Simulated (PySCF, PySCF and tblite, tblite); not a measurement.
# C₅H₁₀O₂: a scan of ring puckering, part 4 of 4

PySCF and tblite. Atoms count from 0. Earlier steps stand in the parts before.

### Step 19. Couplings, coordinate held at -22.3: B3LYP/6-31G*+pcJ-1

Job settings and geometry (Å):

```
{"job": {"kind": "j", "xc": "B3LYP", "basis": {"default": "6-31G*", "H": "pcJ-1"}, "nuclei": ["H"], "every": 2, "pop": false}, "charge": 0, "multiplicity": 1}
C      2.494309     0.091028    -0.060155
O      1.544302    -0.451876     0.823565
C      0.383663    -0.958857     0.209017
C     -0.564125     0.115208    -0.314782
C     -2.023567    -0.265510    -0.590815
O     -2.449411     0.978966    -0.033471
C     -1.221125     1.076524     0.695068
H      2.746134    -0.620209    -0.856692
H      3.381722     0.292527     0.536977
H      2.149050     1.026208    -0.513492
H      0.652456    -1.639256    -0.615203
H     -0.116732    -1.538104     0.990697
H     -0.134847     0.660545    -1.154354
H     -2.366866    -1.111608     0.014856
H     -2.342484    -0.389431    -1.626964
H     -1.310551     0.644588     1.696491
H     -0.851146     2.100359     0.754442
```

Output:

```text
coarse grid: 13808 points
cycle   1  E = -346.8674946219  dE =  9.097e-01  |g| = 7.999e-01  |ddm| = 3.449e+00
cycle   2  E = -346.6773716841  dE =  1.901e-01  |g| = 1.286e+00  |ddm| = 1.881e+00
cycle   3  E = -346.9926411217  dE = -3.153e-01  |g| = 1.007e-01  |ddm| = 1.252e+00
cycle   4  E = -346.9944718746  dE = -1.831e-03  |g| = 4.587e-02  |ddm| = 1.205e-01
cycle   5  E = -346.9949781266  dE = -5.063e-04  |g| = 9.259e-03  |ddm| = 4.845e-02
cycle   6  E = -346.9949926887  dE = -1.456e-05  |g| = 4.090e-03  |ddm| = 9.788e-03
cycle   7  E = -346.9949958384  dE = -3.150e-06  |g| = 5.089e-04  |ddm| = 3.239e-03
final grid: 132176 points
cycle   8  E = -346.9396061829  dE = -4.268e-05  |g| = 8.009e-03  |ddm| = 2.457e-02
cycle   9  E = -346.9395958043  dE =  1.038e-05  |g| = 1.076e-02  |ddm| = 1.467e-02
cycle  10  E = -346.9396213540  dE = -2.555e-05  |g| = 1.444e-03  |ddm| = 8.513e-03
cycle  11  E = -346.9396217660  dE = -4.120e-07  |g| = 2.018e-04  |ddm| = 1.385e-03
cycle  12  E = -346.9396217733  dE = -7.331e-09  |g| = 5.838e-05  |ddm| = 2.017e-04
cycle  13  E = -346.9396217739  dE = -5.675e-10  |g| = 2.865e-05  |ddm| = 6.969e-05
converged SCF energy = -346.9396217739

Indirect spin-spin couplings (Hz)
  i      j    bonds     total        FC       PSO       DSO        SD
  7 H    8 H    2    -12.624   -11.999     1.958    -2.584         -
  7 H    9 H    2     -8.295    -7.763     1.831    -2.363         -
  7 H   10 H    4      0.693     0.098    -1.259     1.855         -
  7 H   11 H    4     -0.787    -0.252     1.094    -1.629         -
  7 H   13 H    6     -0.203    -0.007     0.497    -0.693         -
  7 H   15 H    6     -0.280     0.034     0.756    -1.070         -
  7 H   16 H    6     -0.233    -0.001     0.545    -0.777         -
  8 H    9 H    2    -11.759   -11.176     1.940    -2.524         -
  8 H   10 H    4     -0.859    -0.286     1.166    -1.738         -
  8 H   11 H    4     -0.398     0.194     1.354    -1.946         -
  8 H   12 H    5     -0.325    -0.017     0.650    -0.958         -
  8 H   14 H    6     -0.185     0.112     0.695    -0.992         -
  9 H   10 H    4      0.289     0.509     0.480    -0.700         -
  9 H   11 H    4     -1.269    -0.600     1.357    -2.026         -
  9 H   12 H    5      0.612    -0.160    -1.842     2.615         -
  9 H   13 H    6     -0.160     0.097     0.634    -0.891         -
  9 H   16 H    6      0.318     0.017    -0.742     1.042         -
 10 H   11 H    2    -12.391   -12.055     1.471    -1.806         -
 10 H   12 H    3      4.429     4.333     0.002     0.094         -
 10 H   14 H    4     -0.179    -0.176     0.041    -0.044         -
 10 H   15 H    4     -0.783    -0.343     0.994    -1.434         -
 10 H   16 H    4     -0.187     0.308     1.133    -1.628         -
 11 H   12 H    3     11.389    12.261     1.717    -2.588         -
 11 H   13 H    4      0.359    -0.289    -1.316     1.964         -
 11 H   14 H    4     -0.430    -0.117     0.750    -1.063         -
 11 H   15 H    4      0.284    -0.267    -1.166     1.717         -
 11 H   16 H    4     -0.534    -0.141     0.864    -1.257         -
 12 H   13 H    3      8.000     8.853     1.737    -2.590         -
 12 H   14 H    3      7.599     7.459    -0.023     0.163         -
 12 H   15 H    3      7.569     8.409     1.713    -2.553         -
 12 H   16 H    3      7.030     6.873    -0.065     0.222         -
 13 H   14 H    2     -5.225    -4.750     1.768    -2.242         -
 13 H   15 H    4     -0.250    -0.396    -0.396     0.543         -
 13 H   16 H    4     -1.600    -0.739     1.630    -2.491         -
 14 H   15 H    4     -1.628    -0.769     1.635    -2.494         -
 14 H   16 H    4      2.139     2.826     1.442    -2.129         -
 15 H   16 H    2     -5.554    -5.101     1.714    -2.167         -
```

Wall time 45 s (1 thread of Arm Neoverse N1, shared host); peak memory 0.9 GiB.

Key values: HOMO -6.64 eV, LUMO 1.13 eV; dipole 2.00 D.

### Step 20. Couplings, coordinate held at 7.7: B3LYP/6-31G*+pcJ-1

Job settings and geometry (Å):

```
{"job": {"kind": "j", "xc": "B3LYP", "basis": {"default": "6-31G*", "H": "pcJ-1"}, "nuclei": ["H"], "every": 2, "pop": false}, "charge": 0, "multiplicity": 1}
C      2.467341     0.059143    -0.023283
O      1.507072    -0.450716     0.868652
C      0.337924    -0.943443     0.260997
C     -0.549862     0.141842    -0.346388
C     -1.997226    -0.285692    -0.616578
O     -2.469844     0.498449     0.478465
C     -1.183393     1.091554     0.679108
H      2.693788    -0.663803    -0.816383
H      3.364109     0.240376     0.566207
H      2.144715     1.000611    -0.481022
H      0.591383    -1.681184    -0.517684
H     -0.204644    -1.448532     1.064503
H     -0.051479     0.627606    -1.185728
H     -2.220131    -1.348429    -0.489832
H     -2.407961     0.063293    -1.569247
H     -0.830574     0.980385     1.706881
H     -1.178802     2.149107     0.397999
```

Output:

```text
coarse grid: 13808 points
cycle   1  E = -346.8690832759  dE =  9.071e-01  |g| = 8.037e-01  |ddm| = 3.454e+00
cycle   2  E = -346.6708348107  dE =  1.982e-01  |g| = 1.301e+00  |ddm| = 1.918e+00
cycle   3  E = -346.9954962718  dE = -3.247e-01  |g| = 9.750e-02  |ddm| = 1.282e+00
cycle   4  E = -346.9971605835  dE = -1.664e-03  |g| = 4.584e-02  |ddm| = 1.142e-01
cycle   5  E = -346.9976681477  dE = -5.076e-04  |g| = 8.483e-03  |ddm| = 4.661e-02
cycle   6  E = -346.9976813699  dE = -1.322e-05  |g| = 3.127e-03  |ddm| = 8.366e-03
cycle   7  E = -346.9976832469  dE = -1.877e-06  |g| = 4.514e-04  |ddm| = 2.496e-03
final grid: 132176 points
cycle   8  E = -346.9425078690  dE = -4.329e-05  |g| = 7.788e-03  |ddm| = 2.626e-02
cycle   9  E = -346.9424987644  dE =  9.105e-06  |g| = 1.028e-02  |ddm| = 1.425e-02
cycle  10  E = -346.9425223332  dE = -2.357e-05  |g| = 1.348e-03  |ddm| = 8.051e-03
cycle  11  E = -346.9425226897  dE = -3.564e-07  |g| = 2.126e-04  |ddm| = 1.328e-03
cycle  12  E = -346.9425226982  dE = -8.499e-09  |g| = 4.643e-05  |ddm| = 2.091e-04
cycle  13  E = -346.9425226985  dE = -3.389e-10  |g| = 2.486e-05  |ddm| = 5.974e-05
converged SCF energy = -346.9425226985

Indirect spin-spin couplings (Hz)
  i      j    bonds     total        FC       PSO       DSO        SD
  7 H    8 H    2    -12.631   -12.009     1.955    -2.578         -
  7 H    9 H    2     -8.419    -7.891     1.820    -2.348         -
  7 H   10 H    4      0.714     0.129    -1.243     1.827         -
  7 H   11 H    4     -0.865    -0.315     1.123    -1.673         -
  7 H   12 H    5      0.189    -0.021    -0.453     0.663         -
  7 H   15 H    6     -0.320    -0.011     0.731    -1.041         -
  7 H   16 H    6     -0.244    -0.004     0.581    -0.820         -
  8 H    9 H    2    -11.744   -11.165     1.934    -2.513         -
  8 H   10 H    4     -0.878    -0.316     1.148    -1.710         -
  8 H   11 H    4     -0.452     0.137     1.353    -1.942         -
  8 H   12 H    5     -0.348    -0.030     0.678    -0.996         -
  8 H   13 H    6     -0.176     0.135     0.731    -1.041         -
  8 H   16 H    6     -0.176     0.007     0.417    -0.600         -
  9 H   10 H    4      0.234     0.488     0.550    -0.804         -
  9 H   11 H    4     -1.236    -0.578     1.332    -1.989         -
  9 H   12 H    5      0.565    -0.237    -1.903     2.706         -
  9 H   13 H    6     -0.153     0.085     0.589    -0.827         -
  9 H   16 H    6      0.219     0.008    -0.506     0.717         -
 10 H   11 H    2    -11.921   -11.595     1.449    -1.774         -
 10 H   12 H    3      4.896     4.806     0.033     0.057         -
 10 H   14 H    4     -0.491    -0.301     0.461    -0.650         -
 10 H   15 H    4     -0.707    -0.212     1.081    -1.577         -
 10 H   16 H    4      0.642     1.153     1.208    -1.719         -
 11 H   12 H    3     12.285    13.160     1.733    -2.608         -
 11 H   13 H    4      0.263    -0.276    -1.050     1.589         -
 11 H   14 H    4     -0.690    -0.220     1.062    -1.532         -
 11 H   15 H    4      0.174    -0.302    -1.004     1.479         -
 11 H   16 H    4     -0.711    -0.201     1.100    -1.610         -
 12 H   13 H    3      3.466     4.093     1.375    -2.003         -
 12 H   14 H    3      8.176     7.963    -0.138     0.351         -
 12 H   15 H    3      3.375     3.999     1.354    -1.978         -
 12 H   16 H    3      7.381     7.170    -0.141     0.352         -
 13 H   14 H    2     -6.540    -6.085     1.751    -2.206         -
 13 H   15 H    4     -0.803    -0.285     1.003    -1.521         -
 13 H   16 H    4     -0.922    -0.030     1.699    -2.591         -
 14 H   15 H    4     -0.934    -0.050     1.690    -2.575         -
 14 H   16 H    4     -1.012    -0.744     0.447    -0.715         -
 15 H   16 H    2     -6.486    -6.057     1.683    -2.112         -
```

Wall time 44 s (1 thread of Arm Neoverse N1, shared host); peak memory 0.9 GiB.

In short: HOMO -6.64 eV, LUMO 1.14 eV; dipole 2.51 D.

### Step 21. Couplings, coordinate held at 34.4: B3LYP/6-31G*+pcJ-1

Job settings and geometry (Å):

```
{"job": {"kind": "j", "xc": "B3LYP", "basis": {"default": "6-31G*", "H": "pcJ-1"}, "nuclei": ["H"], "every": 2, "pop": false}, "charge": 0, "multiplicity": 1}
C      2.481511     0.020675     0.002035
O      1.498856    -0.452182     0.889397
C      0.330654    -0.939645     0.276010
C     -0.510044     0.137264    -0.393369
C     -1.973260    -0.250460    -0.602424
O     -2.190847     0.045756     0.778545
C     -1.219190     1.086099     0.637624
H      2.694365    -0.714102    -0.784000
H      3.378518     0.181389     0.597167
H      2.192540     0.967946    -0.466302
H      0.582813    -1.709406    -0.471588
H     -0.247128    -1.397090     1.082837
H      0.014810     0.601495    -1.232237
H     -2.211774    -1.287168    -0.852164
H     -2.513415     0.438593    -1.257603
H     -0.698099     1.308803     1.568397
H     -1.636543     1.985105     0.179544
```

Output:

```text
coarse grid: 13808 points
cycle   1  E = -346.8564787119  dE =  9.424e-01  |g| = 8.004e-01  |ddm| = 3.441e+00
cycle   2  E = -346.6334987196  dE =  2.230e-01  |g| = 1.340e+00  |ddm| = 2.039e+00
cycle   3  E = -346.9824933440  dE = -3.490e-01  |g| = 1.010e-01  |ddm| = 1.417e+00
cycle   4  E = -346.9841552716  dE = -1.662e-03  |g| = 5.252e-02  |ddm| = 1.176e-01
cycle   5  E = -346.9847705822  dE = -6.153e-04  |g| = 1.136e-02  |ddm| = 5.065e-02
cycle   6  E = -346.9847899727  dE = -1.939e-05  |g| = 5.197e-03  |ddm| = 1.142e-02
cycle   7  E = -346.9847952398  dE = -5.267e-06  |g| = 4.393e-04  |ddm| = 4.274e-03
final grid: 132176 points
cycle   8  E = -346.9290421975  dE = -4.310e-05  |g| = 7.616e-03  |ddm| = 2.599e-02
cycle   9  E = -346.9290337666  dE =  8.431e-06  |g| = 9.942e-03  |ddm| = 1.420e-02
cycle  10  E = -346.9290562064  dE = -2.244e-05  |g| = 1.254e-03  |ddm| = 8.007e-03
cycle  11  E = -346.9290565110  dE = -3.045e-07  |g| = 2.435e-04  |ddm| = 1.312e-03
cycle  12  E = -346.9290565218  dE = -1.083e-08  |g| = 5.854e-05  |ddm| = 2.342e-04
cycle  13  E = -346.9290565223  dE = -5.349e-10  |g| = 3.080e-05  |ddm| = 7.449e-05
converged SCF energy = -346.9290565223

Indirect spin-spin couplings (Hz)
  i      j    bonds     total        FC       PSO       DSO        SD
  7 H    8 H    2    -12.602   -11.982     1.949    -2.568         -
  7 H    9 H    2     -8.484    -7.962     1.815    -2.338         -
  7 H   10 H    4      0.702     0.112    -1.249     1.839         -
  7 H   11 H    4     -0.871    -0.328     1.119    -1.662         -
  7 H   12 H    5      0.211    -0.018    -0.487     0.715         -
  7 H   14 H    6     -0.187     0.009     0.494    -0.690         -
  7 H   15 H    6     -0.313    -0.017     0.682    -0.978         -
  7 H   16 H    6     -0.287    -0.018     0.652    -0.921         -
  8 H    9 H    2    -11.747   -11.176     1.930    -2.501         -
  8 H   10 H    4     -0.843    -0.291     1.128    -1.681         -
  8 H   11 H    4     -0.454     0.124     1.333    -1.911         -
  8 H   12 H    5     -0.302     0.022     0.694    -1.018         -
  8 H   13 H    6     -0.280     0.038     0.735    -1.053         -
  8 H   14 H    6     -0.230     0.083     0.737    -1.050         -
  8 H   16 H    6     -0.283    -0.024     0.587    -0.845         -
  9 H   10 H    4      0.251     0.523     0.588    -0.859         -
  9 H   11 H    4     -1.209    -0.567     1.306    -1.949         -
  9 H   12 H    5      0.659    -0.132    -1.863     2.654         -
  9 H   13 H    6     -0.190     0.034     0.546    -0.770         -
  9 H   15 H    6      0.162     0.022    -0.391     0.532         -
 10 H   11 H    2    -12.278   -11.973     1.399    -1.704         -
 10 H   12 H    3      4.180     4.117     0.059     0.004         -
 10 H   14 H    4     -0.754    -0.385     0.846    -1.215         -
 10 H   15 H    4     -1.099    -0.572     1.145    -1.673         -
 10 H   16 H    4      0.426     0.960     1.264    -1.799         -
 11 H   12 H    3     12.051    12.947     1.709    -2.605         -
 11 H   14 H    4     -1.110    -0.542     1.235    -1.803         -
 11 H   16 H    4     -0.981    -0.398     1.231    -1.814         -
 12 H   13 H    3     -0.053     0.421     1.076    -1.550         -
 12 H   14 H    3      3.411     3.325     0.081     0.005         -
 12 H   15 H    3     -0.094     0.362     1.021    -1.477         -
 12 H   16 H    3      2.307     2.223     0.082     0.003         -
 13 H   14 H    2     -4.513    -4.023     1.775    -2.264         -
 13 H   15 H    4      6.588     7.353     1.665    -2.430         -
 13 H   16 H    4     -1.272    -0.447     1.568    -2.392         -
 14 H   15 H    4     -1.125    -0.303     1.554    -2.376         -
 14 H   16 H    4      0.253    -0.222    -1.021     1.496         -
 15 H   16 H    2     -2.760    -2.241     1.785    -2.305         -
```

Wall time 42 s (1 thread of Arm Neoverse N1, shared host); peak memory 0.9 GiB.

Key values: HOMO -6.78 eV, LUMO 1.30 eV; dipole 2.54 D.

### Step 22. The scan in numbers

Job settings and geometry (Å):

```
{"job": {"smiles": "COCC1COC1", "charge": 0, "mult": 1, "motion": "ring puckering", "what": "4-membered ring", "atoms": [3, 4, 5, 6], "ring": [3, 4, 5, 6], "study": "scan", "drives": [{"terms": [["t", [3, 4, 5, 6], 1]], "values": [-40, -32, -24, -16, -8, 0, 8, 16, 24, 32, 40]}], "seed": 464, "jobs": [{"kind": "nmr", "xc": "PBE0", "basis": "pcSseg-1", "solvent": "chloroform", "every": 1}, {"kind": "j", "xc": "B3LYP", "basis": {"default": "6-31G*", "H": "pcJ-1"}, "nuclei": ["H"], "every": 2}], "xc": "PBE0", "basis": "pcSseg-1", "kind": "scan"}, "charge": 0, "multiplicity": 1}
C      2.472445     0.065202    -0.031766
O      1.511666    -0.445463     0.859088
C      0.345785    -0.944984     0.250443
C     -0.560503     0.136659    -0.334688
C     -2.008472    -0.286032    -0.612385
O     -2.504809     0.632351     0.361100
C     -1.190238     1.093421     0.685847
H      2.704999    -0.659914    -0.821273
H      3.366032     0.253051     0.560431
H      2.148094     1.003519    -0.494408
H      0.604844    -1.667095    -0.541001
H     -0.183640    -1.471952     1.048994
H     -0.076175     0.633970    -1.175317
H     -2.250849    -1.321865    -0.356351
H     -2.385854    -0.059451    -1.613667
H     -0.927759     0.890405     1.727349
H     -1.072566     2.160207     0.477695
```

Output:

```text
coordinate    xTB      DFT (kcal/mol)
   -34.70    9.454    8.204
   -28.80    5.118    4.006
   -22.30    2.391    1.635
   -15.20    0.886    0.587
    -7.70    0.198    0.239
     0.00    0.000    0.096
     7.70    0.185    0.000
    15.10    0.876    0.175
    22.20    2.410    1.154
    28.60    5.217    3.600
    34.40    9.674    7.910
```

Shieldings (ppm) of atoms that vary much, hydrogens weighed ten times:

| coordinate (°) | DFT energy (kcal/mol) | O5 | C3 | H12 | H14 | H13 |
| --- | --- | --- | --- | --- | --- | --- |
| -34.7 | 8.20 | 293.9 | 137.3 | 27.96 | 27.62 | 27.52 |
| -28.8 | 4.01 | 305.5 | 142.0 | 27.83 | 27.49 | 27.34 |
| -22.3 | 1.64 | 317.8 | 146.5 | 27.74 | 27.32 | 27.17 |
| -15.2 | 0.59 | 328.5 | 150.4 | 27.75 | 27.11 | 27.10 |
| -7.7 | 0.24 | 336.1 | 153.2 | 27.88 | 26.91 | 27.14 |
| 0.0 | 0.10 | 338.9 | 154.3 | 28.11 | 26.74 | 27.27 |
| 7.7 | 0.00 | 336.2 | 153.8 | 28.38 | 26.64 | 27.47 |
| 15.1 | 0.17 | 328.2 | 151.8 | 28.65 | 26.62 | 27.68 |
| 22.2 | 1.15 | 315.9 | 148.8 | 28.85 | 26.69 | 27.88 |
| 28.6 | 3.60 | 302.1 | 145.6 | 28.91 | 26.84 | 28.02 |
| 34.4 | 7.91 | 289.1 | 142.5 | 28.90 | 27.01 | 28.09 |


| coordinate (°) | H12–H13 | H13–H15 | H12–H15 | H12–H16 | H12–H14 | H15–H16 |
| --- | --- | --- | --- | --- | --- | --- |
| -34.7 | 7.7 | 0.2 | 6.2 | 4.7 | 5.7 | -3.3 |
| -22.3 | 8.0 | -0.2 | 7.6 | 7.0 | 7.6 | -5.6 |
| -7.7 | 6.6 | -1.2 | 6.4 | 8.4 | 9.0 | -6.7 |
| 7.7 | 3.5 | -0.8 | 3.4 | 7.4 | 8.2 | -6.5 |
| 22.2 | 1.0 | 2.3 | 0.9 | 4.7 | 5.5 | -5.1 |
| 34.4 | -0.1 | 6.6 | -0.1 | 2.3 | 3.4 | -2.8 |

### Step 23. Outcome

What follows sums up all 4 parts.

| quantity | value |
| --- | --- |
| energy range along the scan | DFT 8.20, xTB 9.67 kcal/mol |
| range of σ(O5) | 289.1 to 338.9 ppm |

**Reading.** The coupling H12–H13 swings from -0.1 to 8.0 Hz along the coordinate. The DFT energy changes by 8.20 kcal/mol over the points computed, against kT of 0.59 kcal/mol at 298 K.
